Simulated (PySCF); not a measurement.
# One shape, several levels: Cl2Ge (GeCl2)

Wanted: a comparison of 4 runs (B3LYP/STO-3G, r2SCAN/STO-3G, RPA@PBE/STO-3G, BCCD(T)/STO-3G) of Cl2Ge (GeCl2). The job is set up through a Python script.

The calculation is run with PySCF 2.14.0.

## (1) Starting point

The species is Cl2Ge (3 atoms), typed as a singlet with charge 0. SMILES: `[Cl][Ge][Cl]`. The start is not the relaxed shape. At this shape the atoms don't form one bonded unit as the SMILES string has it.

Bond lengths: Ge1–Cl2 2.162 Å. A long contact: Ge1–Cl3 3.243 Å.

## (2) A single-point energy at B3LYP/STO-3G (run 1)

Input file job.py:

```python
from pyscf import gto, dft

molecule = gto.Mole()
molecule.atom = '''
Ge   0.833682  -0.023630  -1.624980
Cl   2.476632  -0.035340  -0.219070
Cl  -1.652730   0.025930   0.456450
'''
molecule.max_memory = 1860
molecule.spin = 0
molecule.verbose = 4
molecule.basis = 'sto-3g'
molecule.build()

calc0 = dft.RKS(molecule)
calc0.xc = 'b3lyp'
calc0.grids.level = 5
calc0.conv_tol = 1e-10
calc0.kernel()
if not calc0.converged:
    calc0 = calc0.newton().run(calc0.mo_coeff, calc0.mo_occ)

e_tot = calc0.e_tot
print('E = %.10f Eh' % e_tot)
```

Launch:

```console
OMP_NUM_THREADS=1 python job.py
```

Log:

```text
PySCF version 2.14.0

[INPUT] num. atoms = 3
[INPUT] num. electrons = 66
[INPUT] charge = 0
[INPUT] spin (= nelec alpha-beta = 2S) = 0
[INPUT] symmetry False subgroup None
[INPUT] Mole.unit = angstrom
[INPUT] Symbol           X                Y                Z      unit          X                Y                Z       unit  Magmom
[INPUT]  1 Ge     0.833682000000  -0.023630000000  -1.624980000000 AA    1.575430654980  -0.044654228323  -3.070767157896 Bohr   0.0
[INPUT]  2 Cl     2.476632000000  -0.035340000000  -0.219070000000 AA    4.680156191334  -0.066782921242  -0.413982302108 Bohr   0.0
[INPUT]  3 Cl    -1.652730000000   0.025930000000   0.456450000000 AA   -3.123207057852   0.049000598410   0.862565489558 Bohr   0.0

[... 66 lines left out ...]
converged SCF energy = -2963.34805603523
E = -2963.3480560352 Eh
```

Wall time 7.8 s (1 thread of Arm Neoverse N1, shared host); peak memory 0.26 GiB.

## (3) A single-point energy at r2SCAN/STO-3G (run 2)

Input file job.py:

```python
from pyscf import gto, dft

mol = gto.M(
    atom='''
Ge     0.833682    -0.023630    -1.624980
Cl     2.476632    -0.035340    -0.219070
Cl    -1.652730     0.025930     0.456450
''',
    basis='sto-3g',
    max_memory=1860,
    charge=0,
    verbose=4,
)

ks = dft.RKS(mol, xc='r2scan')
ks.grids.level = 5
ks.conv_tol = 1e-10
ks.kernel()
if not ks.converged:
    ks = ks.newton().run(ks.mo_coeff, ks.mo_occ)

energy = ks.e_tot
print('E(%s) = %.9f' % ('R2SCAN', energy))
```

Launch:

```console
OMP_NUM_THREADS=1 python job.py
```

Log:

```text
PySCF version 2.14.0

[INPUT] num. atoms = 3
[INPUT] num. electrons = 66
[INPUT] charge = 0
[INPUT] spin (= nelec alpha-beta = 2S) = 0
[INPUT] symmetry False subgroup None
[INPUT] Mole.unit = angstrom
[INPUT] Symbol           X                Y                Z      unit          X                Y                Z       unit  Magmom
[INPUT]  1 Ge     0.833682000000  -0.023630000000  -1.624980000000 AA    1.575430654980  -0.044654228323  -3.070767157896 Bohr   0.0
[INPUT]  2 Cl     2.476632000000  -0.035340000000  -0.219070000000 AA    4.680156191334  -0.066782921242  -0.413982302108 Bohr   0.0
[INPUT]  3 Cl    -1.652730000000   0.025930000000   0.456450000000 AA   -3.123207057852   0.049000598410   0.862565489558 Bohr   0.0

[... 73 lines left out ...]
converged SCF energy = -2963.43183570539
E(R2SCAN) = -2963.431835705
```

Wall time 12 s (1 thread of Arm Neoverse N1, shared host); peak memory 0.26 GiB.

Run 3 isn't shown in full; the table further down has it.

## (4) The energy at BCCD(T)/STO-3G (run 4)

Input file run.py:

```python
from pyscf import gto, cc
from pyscf.cc.bccd import bccd_kernel_

molecule = gto.Mole()
molecule.atom = '''
Ge   0.833682  -0.023630  -1.624980
Cl   2.476632  -0.035340  -0.219070
Cl  -1.652730   0.025930   0.456450
'''
molecule.verbose = 3
molecule.spin = 0
molecule.basis = 'sto-3g'
molecule.max_memory = 1860
molecule.build()

hf = molecule.RHF()
hf.conv_tol = 1e-10
hf.kernel()
if not hf.converged:
    hf = hf.newton().run(hf.mo_coeff, hf.mo_occ)

mycc = cc.CCSD(hf, frozen=19).run()
mycc = bccd_kernel_(mycc, diis=True)
e_t = mycc.ccsd_t()
etot = mycc.e_tot + e_t
print('Final energy', etot)
```

Launch:

```console
OMP_NUM_THREADS=1 python run.py
```

Log:

```text
converged SCF energy = -2960.86123900853
E(CCSD) = -2960.935483588441  E_corr = -0.07424457991046463
BCCD loop starts.

[... 27 lines left out ...]
CCSD converged
[... 28 lines left out ...]
CCSD converged
[... 24 lines left out ...]
CCSD converged
[... 3 lines left out ...]
******** <class 'pyscf.cc.ccsd.CCSD'> ********
CC2 = 0
CCSD nocc = 14, nmo = 17
frozen orbitals 19
max_cycle = 50
direct = 0
conv_tol = 1e-07
conv_tol_normt = 1e-05
diis_space = 6
diis_start_cycle = 0
diis_start_energy_diff = 1e+09
Init E_corr(CCSD) = -0.0870246123952877
cycle = 1  E_corr(CCSD) = -0.087024985965214  dE = -3.73569926e-07  norm(t1,t2) = 5.91888e-05
cycle = 2  E_corr(CCSD) = -0.087025357367147  dE = -3.71401933e-07  norm(t1,t2) = 1.44324e-05
cycle = 3  E_corr(CCSD) = -0.0870254068381907  dE = -4.94710437e-08  norm(t1,t2) = 8.209e-06
CCSD converged
E(CCSD) = -2960.934999354448  E_corr = -0.08702540683819066
BCC iter:    3  E:   -2960.934999354448  dE:   -6.300e-07  |t1|:    8.825e-06
CCSD(T) correction = -0.00333545385531923
Final energy -2960.9383348083043
```

It took 1.9 s on 1 thread of Arm Neoverse N1, shared host; peak memory 0.12 GiB.

## (5) The series

```csv
run,level,frozen core orbitals,integration grid,energy (Eh),dipole moment (D) of the reference,HOMO energy (eV),LUMO energy (eV),wall time
1,B3LYP/STO-3G,–,5,-2963.348056,6.13,-3.95,-2.10,7.8 s
2,r2SCAN/STO-3G,–,5,-2963.431836,5.87,-3.23,-2.64,12 s
3,RPA@PBE/STO-3G,19,5,-2960.987554,5.45,-2.72,-2.59,17 s
4,BCCD(T)/STO-3G,19,–,-2960.938335,–,–,–,1.9 s
```

## (6) Results

| quantity | value |
| --- | --- |
| run 4: total energy | -2960.93833 Eh |
| run 4: correlation energy (19 core orbitals frozen) | -77.1 mEh |
| run 4: (T) correction | -3.34 mEh |

**Reading.** Totals of different functionals can't be ranked against each other. All runs together took 39 s, the longest 17 s.
